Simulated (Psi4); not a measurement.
# UM06-L/6-31G(d) (spherical functions) run of CH3Cl2Si (SMILES [CH2][SiH](Cl)Cl), part 2 of 2

Psi4 1.11.

## Step 3: The quartet: energy and gradient at UM06-L/6-31G(d) (spherical functions)

The input, calc.inp:

```
memory 2200 MB

molecule system {
  0 4
  C
  Si 1 1.822577
  Cl 2 2.049014 1 110.0375
  Cl 2 2.048751 1 109.98181 3 -118.70851
  H 1 1.084948 2 122.14119 4 -58.24878
  H 1 1.085069 5 115.80329 2 179.84052
  H 2 1.475195 1 112.53432 5 -178.91823
  symmetry c1
}

set {
  basis 6-31G*
  reference uks
  puream true
  e_convergence 1e-09
  d_convergence 1e-08
  scf_type pk
  dft_radial_points 99
  dft_spherical_points 590
  maxiter 100
}

e_tot, wfn = gradient("m06-l", return_wfn=True)
oeprop(wfn, "DIPOLE", "MAYER_INDICES", "QUADRUPOLE", title="M06-L")
```

The run is started by

```
$ psi4 -i calc.inp -o calc.out -n 1
```

calc.out:

```text
Psi4 1.11 release

gradient() will perform analytic gradient computation.

   => Loading Basis Set <=

    Name: 6-31G*
    Role: ORBITAL
    Keyword: BASIS

         ---------------------------------------------------------
                                   SCF
                              UKS Reference
                        1 Threads,   2098 MiB Core
         ---------------------------------------------------------

  ==> Geometry <==

    Molecular point group: c1
    Full point group: C1

    Geometry (in Angstrom), charge = 0, multiplicity = 4:

       Center              X                  Y                   Z               Mass
    ------------   -----------------  -----------------  -----------------  -----------------
         C            0.512397875513     0.303483464892    -2.025300705853    12.000000000000
         SI           0.512397875513     0.303483464892    -0.202723705853    27.976926534650
         CL           0.512397875513    -1.621500783243     0.499340405629    34.968852682000
         CL          -1.176338275220     1.228365533323     0.497379167088    34.968852682000
         H           -0.286852359217    -0.149452419284    -2.602501112829     1.007825032230
         H            1.313826152190     0.754528282859    -2.601187868662     1.007825032230
         H            1.684947139405     0.997536104204     0.362625253318     1.007825032230

  Running in c1 symmetry.

  Rotational constants: A =      0.14999  B =      0.08187  C =      0.05809 [cm^-1]
  Rotational constants: A =   4496.67996  B =   2454.46521  C =   1741.35183 [MHz]
  Nuclear repulsion =  261.789124727627154

  Charge       = 0
  Multiplicity = 4
  Electrons    = 57
  Nalpha       = 30
  Nbeta        = 27

  ==> Algorithm <==

  SCF Algorithm Type is PK.
  DIIS enabled.
  MOM disabled.
  Fractional occupation disabled.
  Guess Type is SAD.
  Energy threshold   = 1.00e-09
  Density threshold  = 1.00e-08
  Integral threshold = 1.00e-12

  ==> Primary Basis <==

  Basis Set: 6-31G*
    Blend: 6-31G*
    Number of shells: 36
    Number of basis functions: 74
    Number of Cartesian functions: 78
    Spherical Harmonics?: true
    Max angular momentum: 2

  ==> DFT Potential <==

   => LibXC <=

    Version 7.1.2

   => Composite Functional: M06-L <=

    M06-L Meta-GGA XC Functional

    Deriv               =              1
    GGA                 =           TRUE
    Meta                =           TRUE

    Exchange Hybrid     =          FALSE
    MP2 Hybrid          =          FALSE

   => Exchange Functionals <=

    1.0000   XC_MGGA_X_M06_L

   => Correlation Functionals <=

    1.0000   XC_MGGA_C_M06_L

   => LibXC Density Thresholds  <==

    XC_MGGA_C_M06_L:  1.00E-12
    XC_MGGA_X_M06_L:  1.00E-15

   => Molecular Quadrature <=

    Radial Scheme          =       TREUTLER
    Pruning Scheme         =           NONE
    Nuclear Scheme         =       TREUTLER

    Blocking Scheme        =         OCTREE
    BS radius alpha        =              1
    Pruning alpha          =              1
    Radial Points          =             99
    Spherical Points       =            590
    Total Points           =         385340
    Total Blocks           =           2841
    Max Points             =            256
    Max Functions          =             71
    Weights Tolerance      =       1.00E-15

  ==> Integral Setup <==

  Using in-core PK algorithm.
   Calculation information:
      Number of atoms:                   7
      Number of AO shells:              36
      Number of primitives:            108
      Number of atomic orbitals:        78
      Number of basis functions:        74

      Integral cutoff                 1.00e-12
      Number of threads:                 1

  Performing in-core PK
  Using 7703400 doubles for integral storage.
  We computed 194954 shell quartets total.
  Whereas there are 222111 unique shell quartets.

  ==> DiskJK: Disk-Based J/K Matrices <==

    J tasked:                  Yes
    K tasked:                   No
    wK tasked:                  No
    Memory [MiB]:              228
    Schwarz Cutoff:          1E-12

  Cached 50.0% of DFT collocation blocks in 0.783 [GiB].

  Minimum eigenvalue in the overlap matrix is 9.5649902530E-03.
  Reciprocal condition number of the overlap matrix is 2.2277456728E-03.
    Using symmetric orthogonalization.

  ==> Pre-Iterations <==

  SCF Guess: Superposition of Atomic Densities via on-the-fly atomic UHF (no occupation information).

   -------------------------
    Irrep   Nso     Nmo
   -------------------------
     A         74      74
   -------------------------
    Total      74      74
   -------------------------

  ==> Iterations <==

                        Total Energy        Delta E     RMS |[F,P]|

   @UKS iter SAD: -1249.48967033019130   -1.24949e+03   0.00000e+00
   @UKS iter   1: -1249.28000537545995    2.09665e-01   7.52431e-03 ADIIS/DIIS
   @UKS iter   2: -1248.76014663242745    5.19859e-01   1.25628e-02 ADIIS/DIIS
   @UKS iter   3: -1249.44010902675132   -6.79962e-01   2.98091e-03 ADIIS/DIIS
   @UKS iter   4: -1249.44103710286390   -9.28076e-04   2.99821e-03 ADIIS/DIIS
   @UKS iter   5: -1249.47026796339719   -2.92309e-02   1.56855e-03 ADIIS/DIIS
   @UKS iter   6: -1249.47111076587703   -8.42802e-04   1.80635e-03 ADIIS/DIIS
   @UKS iter   7: -1249.47940619860833   -8.29543e-03   1.37008e-03 ADIIS/DIIS
   @UKS iter   8: -1249.48567643468346   -6.27024e-03   8.72679e-04 ADIIS/DIIS
   @UKS iter   9: -1249.48897798402481   -3.30155e-03   3.57540e-04 ADIIS/DIIS
   @UKS iter  10: -1249.48950574073342   -5.27757e-04   1.56537e-04 ADIIS/DIIS
   @UKS iter  11: -1249.48959920040988   -9.34597e-05   7.10713e-05 DIIS
   @UKS iter  12: -1249.48962450518752   -2.53048e-05   2.06903e-05 DIIS
   @UKS iter  13: -1249.48962601112680   -1.50594e-06   1.43941e-05 DIIS
   @UKS iter  14: -1249.48962708734916   -1.07622e-06   5.89670e-06 DIIS
   @UKS iter  15: -1249.48962737810325   -2.90754e-07   3.34468e-06 DIIS
   @UKS iter  16: -1249.48962741959963   -4.14964e-08   2.94834e-06 DIIS
   @UKS iter  17: -1249.48962746440816   -4.48085e-08   1.61410e-06 DIIS
   @UKS iter  18: -1249.48962747485393   -1.04458e-08   9.26416e-07 DIIS
   @UKS iter  19: -1249.48962747953146   -4.67753e-09   1.28376e-07 DIIS
   @UKS iter  20: -1249.48962747959354   -6.20730e-11   9.24443e-08 DIIS
   @UKS iter  21: -1249.48962747964265   -4.91127e-11   1.07436e-08 DIIS
   @UKS iter  22: -1249.48962747964265    0.00000e+00   7.73283e-09 DIIS
  Energy and wave function converged.

  ==> Post-Iterations <==

   Electrons on quadrature grid:
      Nalpha   =   30.0000005354 ; deviation = 5.354e-07
      Nbeta    =   26.9999998696 ; deviation = -1.304e-07
      Ntotal   =   57.0000004050 ; deviation = 4.050e-07

   @Spin Contamination Metric:   7.805900767E-03
   @S^2 Expected:                3.750000000E+00
   @S^2 Observed:                3.757805901E+00
   @S   Expected:                1.500000000E+00
   @S   Observed:                1.500000000E+00

    Orbital Energies [Eh]
    ---------------------

    Alpha Occupied:

       1A   -101.188930     2A   -101.188755     3A    -65.841293
       4A    -10.116223     5A     -9.422421     6A     -9.422209
       7A     -7.129632     8A     -7.129262     9A     -7.127315
      10A     -7.127172    11A     -7.121650    12A     -7.121438
      13A     -5.266251    14A     -3.580107    15A     -3.574028
      16A     -3.572864    17A     -0.834713    18A     -0.812279
      19A     -0.700919    20A     -0.518277    21A     -0.439658
      22A     -0.400072    23A     -0.395384    24A     -0.389311
      25A     -0.340097    26A     -0.331443    27A     -0.325269
      28A     -0.312674    29A     -0.253962    30A     -0.020002

    Alpha Virtual:

      31A      0.022873    32A      0.035523    33A      0.052203
      34A      0.129085    35A      0.152243    36A      0.185264
      37A      0.213587    38A      0.226601    39A      0.278807
      40A      0.364922    41A      0.390887    42A      0.403112
      43A      0.414081    44A      0.479813    45A      0.495314
      46A      0.497317    47A      0.511732    48A      0.519374
      49A      0.548579    50A      0.616902    51A      0.638920
      52A      0.675798    53A      0.707761    54A      0.773642
      55A      0.798996    56A      0.806587    57A      0.814788
      58A      0.825054    59A      0.834262    60A      0.842987
      61A      0.864327    62A      0.885967    63A      0.894994
      64A      0.918260    65A      0.970245    66A      1.014779
      67A      1.132791    68A      1.290276    69A      1.301573
      70A      1.585249    71A      1.724753    72A      1.994466
      73A      2.142000    74A      2.187872

    Beta Occupied:

       1A   -101.184777     2A   -101.184708     3A    -65.838069
       4A    -10.100909     5A     -9.419825     6A     -9.419666
       7A     -7.123024     8A     -7.123016     9A     -7.122613
      10A     -7.122390    11A     -7.118127    12A     -7.117962
      13A     -5.263684    14A     -3.577120    15A     -3.569717
      16A     -3.568565    17A     -0.806970    18A     -0.786465
      19A     -0.637243    20A     -0.487993    21A     -0.413545
      22A     -0.379825    23A     -0.363845    24A     -0.363597
      25A     -0.315094    26A     -0.308863    27A     -0.296339

    Beta Virtual:

      28A     -0.292381    29A     -0.133881    30A      0.015369
      31A      0.045578    32A      0.056068    33A      0.076613
      34A      0.126422    35A      0.137339    36A      0.176628
      37A      0.207479    38A      0.233197    39A      0.292726
      40A      0.380045    41A      0.409417    42A      0.416581
      43A      0.447019    44A      0.492699    45A      0.506585
      46A      0.513655    47A      0.517134    48A      0.527960
      49A      0.564120    50A      0.637595    51A      0.664929
      52A      0.686020    53A      0.728371    54A      0.791541
      55A      0.805508    56A      0.830651    57A      0.833640
      58A      0.843610    59A      0.846353    60A      0.851334
      61A      0.860553    62A      0.890288    63A      0.927365
      64A      0.929220    65A      0.992851    66A      1.031861
      67A      1.152706    68A      1.302190    69A      1.320828
      70A      1.643883    71A      1.818790    72A      2.018831
      73A      2.145380    74A      2.206414

    Final Occupation by Irrep:
              A
    DOCC [    27 ]
    SOCC [     3 ]
    NA   [    30 ]
    NB   [    27 ]

  @UKS Final Energy: -1249.48962747964265

   => Energetics <=

    Nuclear Repulsion Energy =            261.7891247276271542
    One-Electron Energy =               -2246.5918298695523845
    Two-Electron Energy =                 819.3340412528995103
    DFT Exchange-Correlation Energy =     -84.0209635906170291
    Empirical Dispersion Energy =           0.0000000000000000
    VV10 Nonlocal Energy =                  0.0000000000000000
    Total Energy =                      -1249.4896274796426496

  UHF NO Occupations:
  HONO-2 :   28  A 1.0000000
  HONO-1 :   29  A 1.0000000
  HONO-0 :   30  A 1.0000000
  LUNO+0 :   31  A 0.0018301
  LUNO+1 :   32  A 0.0005931
  LUNO+2 :   33  A 0.0003094
  LUNO+3 :   34  A 0.0002881

Computation Completed

Properties will be evaluated at   0.000000,   0.000000,   0.000000 [a0]

Properties computed using the SCF density matrix

 Multipole Moments:

 ------------------------------------------------------------------------------------
     Multipole            Electronic (a.u.)      Nuclear  (a.u.)        Total (a.u.)
 ------------------------------------------------------------------------------------

 L = 1.  Multiply by 2.5417464519 to convert [e a0] to [Debye]
 Dipole X            :         -2.7600212            3.1613071            0.4012858
 Dipole Y            :         -1.6270455            1.8689052            0.2418597
 Dipole Z            :          4.6787953           -5.4551992           -0.7764039
 Magnitude           :                                                    0.9068238

 ------------------------------------------------------------------------------------

	total time  =        110 seconds =       1.83 minutes

         ------------------------------------------------------------
                                   SCF GRAD
         ------------------------------------------------------------

  ==> Geometry <==

    Molecular point group: c1
    Full point group: C1

    Geometry (in Angstrom), charge = 0, multiplicity = 4:

       Center              X                  Y                   Z               Mass
    ------------   -----------------  -----------------  -----------------  -----------------
         C            0.512397875513     0.303483464892    -2.025300705853    12.000000000000
         SI           0.512397875513     0.303483464892    -0.202723705853    27.976926534650
         CL           0.512397875513    -1.621500783243     0.499340405629    34.968852682000
         CL          -1.176338275220     1.228365533323     0.497379167088    34.968852682000
         H           -0.286852359217    -0.149452419284    -2.602501112829     1.007825032230
         H            1.313826152190     0.754528282859    -2.601187868662     1.007825032230
         H            1.684947139405     0.997536104204     0.362625253318     1.007825032230

  Nuclear repulsion =  261.789124727627154

  ==> Basis Set <==

  Basis Set: 6-31G*
    Blend: 6-31G*
    Number of shells: 36
    Number of basis functions: 74
    Number of Cartesian functions: 78
    Spherical Harmonics?: true
    Max angular momentum: 2

  ==> DirectJKGrad: Integral-Direct SCF Gradients <==

    Gradient:                    1
    J tasked:                  Yes
    K tasked:                   No
    wK tasked:                  No
    Integrals threads:           1
    Schwarz Cutoff:          1E-12

  ==> DFT Potential <==

   => LibXC <=

    Version 7.1.2

   => Composite Functional: M06-L <=

    M06-L Meta-GGA XC Functional

    Deriv               =              1
    GGA                 =           TRUE
    Meta                =           TRUE

    Exchange Hybrid     =          FALSE
    MP2 Hybrid          =          FALSE

   => Exchange Functionals <=

    1.0000   XC_MGGA_X_M06_L

   => Correlation Functionals <=

    1.0000   XC_MGGA_C_M06_L

   => LibXC Density Thresholds  <==

    XC_MGGA_C_M06_L:  1.00E-12
    XC_MGGA_X_M06_L:  1.00E-15

   => Molecular Quadrature <=

    Radial Scheme          =       TREUTLER
    Pruning Scheme         =           NONE
    Nuclear Scheme         =       TREUTLER

    Blocking Scheme        =         OCTREE
    BS radius alpha        =              1
    Pruning alpha          =              1
    Radial Points          =             99
    Spherical Points       =            590
    Total Points           =         385340
    Total Blocks           =           2841
    Max Points             =            256
    Max Functions          =             71
    Weights Tolerance      =       1.00E-15

  -Total Gradient:
     Atom            X                  Y                   Z
    ------   -----------------  -----------------  -----------------
       1       -0.010885247111    -0.006212213837     0.009669791000
       2       -0.015306420268    -0.006257713217     0.007960768702
       3       -0.025346866880     0.078505273855    -0.014216244741
       4        0.059791926620    -0.061407240831    -0.015298761079
       5        0.005701936101     0.003187319107     0.000373944114
       6       -0.004640685885    -0.002601881090     0.008158467411
       7       -0.009344653473    -0.005227327300     0.003384297260

	total time  =         16 seconds =       0.27 minutes

Properties will be evaluated at   0.000000,   0.000000,   0.000000 [a0]

Properties computed using the M06-L density matrix

 Multipole Moments:

 ------------------------------------------------------------------------------------
     Multipole            Electronic (a.u.)      Nuclear  (a.u.)        Total (a.u.)
 ------------------------------------------------------------------------------------

 L = 1.  Multiply by 2.5417464519 to convert [e a0] to [Debye]
 Dipole X            :         -2.7600212            3.1613071            0.4012858
 Dipole Y            :         -1.6270455            1.8689052            0.2418597
 Dipole Z            :          4.6787953           -5.4551992           -0.7764039
 Magnitude           :                                                    0.9068238

 L = 2.  Multiply by 1.3450342976 to convert [e a0^2] to [Debye ang]
 Quadrupole XX       :       -169.0594540          135.2933564          -33.7660976
 Quadrupole XY       :        119.4228957         -117.3594285            2.0634672
 Quadrupole XZ       :         55.0845662          -54.7716007            0.3129655
 Quadrupole YY       :       -299.4439681          263.4633961          -35.9805721
 Quadrupole YZ       :         32.7818405          -32.6373258            0.1445147
 Quadrupole ZZ       :       -199.8475562          168.9165754          -30.9309808
 Traceless XX        :         53.7242054          -53.9310862           -0.2068808
 Traceless YY        :        -76.6603087           74.2389535           -2.4213552
 Traceless ZZ        :         22.9361032          -20.3078673            2.6282360

 ------------------------------------------------------------------------------------

  Mayer Bond Indices:

  Total Bond Index:
  Irrep: 1 Size: 7 x 7

                 1                   2                   3                   4                   5

    1     0.00000000000000     1.04550766805719     0.07305011714125     0.07387347933701     0.88456552750733
    2     1.04550766805719     0.00000000000000     0.57951456985825     0.55947166011679     0.00726803360794
    3     0.07305011714125     0.57951456985825     0.00000000000000     0.23503418153600     0.00742459194539
    4     0.07387347933701     0.55947166011679     0.23503418153600     0.00000000000000     0.00754914659178
    5     0.88456552750733     0.00726803360794     0.00742459194539     0.00754914659178     0.00000000000000
    6     0.86888416216601     0.01335928731611     0.00493503536986     0.00493673391174    -0.00480428620522
    7     0.01352709358773     0.81974232562623     0.05718470944656     0.05921474054135     0.00437242803343

                 6                   7

    1     0.86888416216601     0.01352709358773
    2     0.01335928731611     0.81974232562623
    3     0.00493503536986     0.05718470944656
    4     0.00493673391174     0.05921474054135
    5    -0.00480428620522     0.00437242803343
    6     0.00000000000000     0.00388680750164
    7     0.00388680750164     0.00000000000000

  Alpha Contribution:
  Irrep: 1 Size: 7 x 7

                 1                   2                   3                   4                   5

    1     0.00000000000000     0.65679759870006     0.00341711144781     0.00332832122860     0.42515829565110
    2     0.65679759870006     0.00000000000000     0.06229187265977     0.04201390043262     0.00732721719421
    3     0.00341711144781     0.06229187265977     0.00000000000000     0.00430449953169     0.00172737013140
    4     0.00332832122860     0.04201390043262     0.00430449953169     0.00000000000000     0.00172303062900
    5     0.42515829565110     0.00732721719421     0.00172737013140     0.00172303062900     0.00000000000000
    6     0.41320596213269     0.01080148124758     0.00051158411784     0.00046727946410    -0.00260996340020
    7     0.00363781132640     0.45840592087786     0.00532818318229     0.00531220367599     0.00465643364056

                 6                   7

    1     0.41320596213269     0.00363781132640
    2     0.01080148124758     0.45840592087786
    3     0.00051158411784     0.00532818318229
    4     0.00046727946410     0.00531220367599
    5    -0.00260996340020     0.00465643364056
    6     0.00000000000000     0.00015099125204
    7     0.00015099125204     0.00000000000000

  Beta Contribution:
  Irrep: 1 Size: 7 x 7

                 1                   2                   3                   4                   5

    1     0.00000000000000     0.38871006935713     0.06963300569345     0.07054515810841     0.45940723185623
    2     0.38871006935713     0.00000000000000     0.51722269719848     0.51745775968416    -0.00005918358628
    3     0.06963300569345     0.51722269719848     0.00000000000000     0.23072968200430     0.00569722181399
    4     0.07054515810841     0.51745775968416     0.23072968200430     0.00000000000000     0.00582611596278
    5     0.45940723185623    -0.00005918358628     0.00569722181399     0.00582611596278     0.00000000000000
    6     0.45567820003332     0.00255780606853     0.00442345125202     0.00446945444764    -0.00219432280501
    7     0.00988928226133     0.36133640474837     0.05185652626428     0.05390253686536    -0.00028400560713

                 6                   7

    1     0.45567820003332     0.00988928226133
    2     0.00255780606853     0.36133640474837
    3     0.00442345125202     0.05185652626428
    4     0.00446945444764     0.05390253686536
    5    -0.00219432280501    -0.00028400560713
    6     0.00000000000000     0.00373581624961
    7     0.00373581624961     0.00000000000000

  Atomic Valences:

 #  #
 Irrep: 1
      1:    2.959408047796529
      2:    3.024863544582506
      3:    0.957143205297316
      4:    0.940079942034677
      5:    0.906375441480656
      6:    0.891197740060149
      7:    0.957928104736955

    Psi4 run time: 0:02:06.66
```

Run time: 2.2 min. Hardware: 1 thread of Intel Xeon Platinum 8259CL at 2.50GHz (Skylake/Cascade Lake), shared host; peak memory 1.1 GiB.

## Step 4: Outcome

What follows sums up all 2 parts.

Level: UM06-L/6-31G* (spherical functions).

```
                                        quantity           value
                           doublet: total energy  -1249.77287 Eh
                          doublet: dipole moment          2.43 D
     doublet: HOMO energy (highest over α and β)        -6.59 eV
      doublet: LUMO energy (lowest over α and β)        -3.48 eV
                                   doublet: ⟨S²⟩           0.756
                           quartet: total energy  -1249.48963 Eh
                          quartet: dipole moment          2.30 D
     quartet: HOMO energy (highest over α and β)        -0.54 eV
                                   quartet: ⟨S²⟩           3.758
               quartet: largest force on an atom      4.477 eV/Å
vertical energy of the quartet above the doublet        7.707 eV
```

What this shows: At this shape the quartet lies 7.71 eV (178 kcal/mol) above the doublet.
